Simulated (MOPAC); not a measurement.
**PM6-D3 (COSMO chloroform, electric field (-0.2, 0, 0.2) V/angstrom) run of Si2HSF5 (SMILES F[SiH](F)S[Si](F)(F)F)**

What is the energy change on altering one bond length of Si2HSF5 at PM6-D3 (COSMO chloroform, electric field (-0.2, 0, 0.2) V/angstrom)? The job is set up through an ASE script.

The calculation is run with MOPAC 23.2.5.

3 further runs of the same task are left out: 1 that didn't finish, 2 set aside as unsound or not needed.

### Step 1. The structure to begin with

The species is Si2HSF5 (9 atoms), meant as a singlet with charge 0. As SMILES, `F[SiH](F)S[Si](F)(F)F`. Geometry: a rough force-field guess. This is one conformer, not always the lowest.

Bond lengths: F1–Si2 1.592 Å, Si2–F3 1.622 Å, Si2–S4 2.153 Å, S4–Si5 2.124 Å, Si5–F6 1.564 Å, Si5–F7 1.624 Å, Si5–F8 1.620 Å, Si2–H9 1.468 Å. Some angles: F1–Si2–F3 110.3°, F1–Si2–S4 110.2°, F3–Si2–S4 111.3°, Si2–S4–Si5 88.4°, S4–Si5–F6 110.7°, S4–Si5–F7 107.7°, S4–Si5–F8 112.4°, F6–Si5–F7 109.1°, F6–Si5–F8 111.0°, F7–Si5–F8 105.8°.

### Step 2. A single-point energy at PM6-D3 (COSMO chloroform, electric field (-0.2, 0, 0.2) V/angstrom)

Contents of calc.py:

```python
from ase.calculators.mopac import MOPAC
from ase import Atoms

atoms = Atoms(
    ['F', 'Si', 'F', 'S', 'Si', 'F', 'F', 'F', 'H'],
    positions=[
        [-1.432000, -0.626900, 1.407600],
        [-0.450200, -1.390000, 0.413300],
        [1.036800, -1.485200, 1.055100],
        [-0.413600, -0.400100, -1.498700],
        [0.355700, 1.324300, -0.526000],
        [-0.671200, 1.874600, 0.516700],
        [0.618700, 2.455000, -1.661500],
        [1.795400, 1.052600, 0.166000],
        [-0.965600, -2.746800, 0.196400],
    ],
)
mopac = MOPAC(label="job", method="PM6-D3", task="1SCF GRADIENTS NOMM FIELD=(-0.2,0,0.2) EPS=4.71 AUX(PRECISION=9) THREADS=1")
atoms.calc = mopac
epot = atoms.get_potential_energy()
print(f"heat of formation: {epot:.6f} eV")
print("forces (eV/A):")
for sym, f in zip(atoms.get_chemical_symbols(), atoms.get_forces()):
    print(f"{sym:2s} {f[0]:10.5f} {f[1]:10.5f} {f[2]:10.5f}")
print("dipole (e A):", atoms.get_dipole_moment().round(4))
```

Started as:

```bash
$ export ASE_MOPAC_COMMAND="mopac PREFIX.mop > /dev/null 2>&1"
$ python calc.py
```

Log:

```text
heat of formation: -21.741385 eV
forces (eV/A):
F    -0.01538   -0.22662    0.10335
Si    0.79874   -0.30007   -1.09318
F    -1.15684   -0.07244   -0.29462
S     0.48807    0.70208    1.93794
Si    1.48441   -0.01603   -1.68152
F    -0.04310    0.21470    0.13707
F    -0.41873   -1.12849    1.11878
F    -1.35731    0.31856   -0.49379
H     0.22014    0.50831    0.26596
dipole (e A): [-0.1847 -0.3908 -0.2677]
```

The calculator wrote job.mop:

```
PM6-D3 1SCF GRADIENTS NOMM FIELD=(-0.2,0,0.2) EPS=4.71 AUX(PRECISION=9) THREADS=1 DISP RELSCF=0.0001 
Title: ASE calculation

 F  -1.432 1 -0.6269 1 1.4076 1
 Si -0.4502 1 -1.39 1 0.4133 1
 F  1.0368 1 -1.4852 1 1.0551 1
 S  -0.4136 1 -0.4001 1 -1.4987 1
 Si 0.3557 1 1.3243 1 -0.526 1
 F  -0.6712 1 1.8746 1 0.5167 1
 F  0.6187 1 2.455 1 -1.6615 1
 F  1.7954 1 1.0526 1 0.166 1
 H  -0.9656 1 -2.7468 1 0.1964 1
```

Run time: 0.28 s. Hardware: 1 thread of Arm Neoverse N1, shared host.

### Step 3. The distorted shape, same level

Contents of mol.xyz:

```xyz
9

F     -1.497773    -0.909673     1.691573
Si    -0.515973    -1.672773     0.697273
F      0.971027    -1.767973     1.339073
S     -0.479373    -0.682873    -1.214727
Si     0.289927     1.041527    -0.242027
F     -0.736973     1.591827     0.800673
F      0.618700     2.455000    -1.661500
F      1.729627     0.769827     0.449973
H     -1.031373    -3.029573     0.480373
```

Contents of calc.py:

```python
from ase.calculators.mopac import MOPAC
from ase.io import read

mol = read("mol.xyz")
calc = MOPAC(label="job", method="PM6-D3", task="1SCF GRADIENTS NOMM FIELD=(-0.2,0,0.2) EPS=4.71 AUX(PRECISION=6) THREADS=1", charge=0)
mol.calc = calc
e = mol.get_potential_energy()
print(f"heat of formation: {e:.6f} eV")
print("dipole (e A):", mol.get_dipole_moment().round(4))
homo, lumo = calc.get_homo_lumo_levels()
print(f"HOMO {homo:.3f} eV, LUMO {lumo:.3f} eV, gap {lumo - homo:.3f} eV")
```

Started as:

```bash
$ export ASE_MOPAC_COMMAND="mopac PREFIX.mop > /dev/null 2>&1"
$ python calc.py
```

Log:

```text
heat of formation: -19.894235 eV
dipole (e A): [-0.3083 -0.848   0.0446]
HOMO -9.961 eV, LUMO -1.219 eV, gap 8.742 eV
```

The calculator wrote job.mop:

```
PM6-D3 1SCF GRADIENTS NOMM FIELD=(-0.2,0,0.2) EPS=4.71 AUX(PRECISION=6) THREADS=1 DISP RELSCF=0.0001 
Title: ASE calculation

 F  -1.497773 1 -0.909673 1 1.691573 1
 Si -0.515973 1 -1.672773 1 0.697273 1
 F  0.971027 1 -1.767973 1 1.339073 1
 S  -0.479373 1 -0.682873 1 -1.214727 1
 Si 0.289927 1 1.041527 1 -0.242027 1
 F  -0.736973 1 1.591827 1 0.800673 1
 F  0.6187 1 2.455 1 -1.6615 1
 F  1.729627 1 0.769827 1 0.449973 1
 H  -1.031373 1 -3.029573 1 0.480373 1
```

It took 0.88 s on 1 thread of Arm Neoverse N1, shared host.

### Step 4. What came out

Level: PM6-D3 (COSMO chloroform, electric field (-0.2, 0, 0.2) V/angstrom).

| quantity | value |
| --- | --- |
| first shape: total energy | -99.25552 Eh |
| first shape: dipole moment | 2.44 D |
| first shape: HOMO–LUMO gap | 9.10 eV |
| first shape: dispersion energy | -12.41 kJ/mol |
| first shape: heat of formation at this unrelaxed shape | -501.4 kcal/mol |
| first shape: largest force on an atom | 2.243 eV/Å |
| distorted shape: total energy | -99.18786 Eh |
| distorted shape: dipole moment | 4.34 D |
| distorted shape: HOMO–LUMO gap | 8.74 eV |
| distorted shape: dispersion energy | -11.83 kJ/mol |
| distorted shape: heat of formation at this unrelaxed shape | -458.8 kcal/mol |
| distorted shape: largest force on an atom | 5.716 eV/Å |
| energy change with the Si5–F7 bond stretched from 1.624 to 2.030 Å | 1.847 eV |

With the Si5–F7 bond stretched from 1.624 to 2.030 Å the energy rises by 1.85 eV (43 kcal/mol). The first shape isn't relaxed at this level, so the change isn't measured from a minimum. The largest force (first shape) is 2.24 eV/Å: the shape isn't a stationary point for this species at this level.
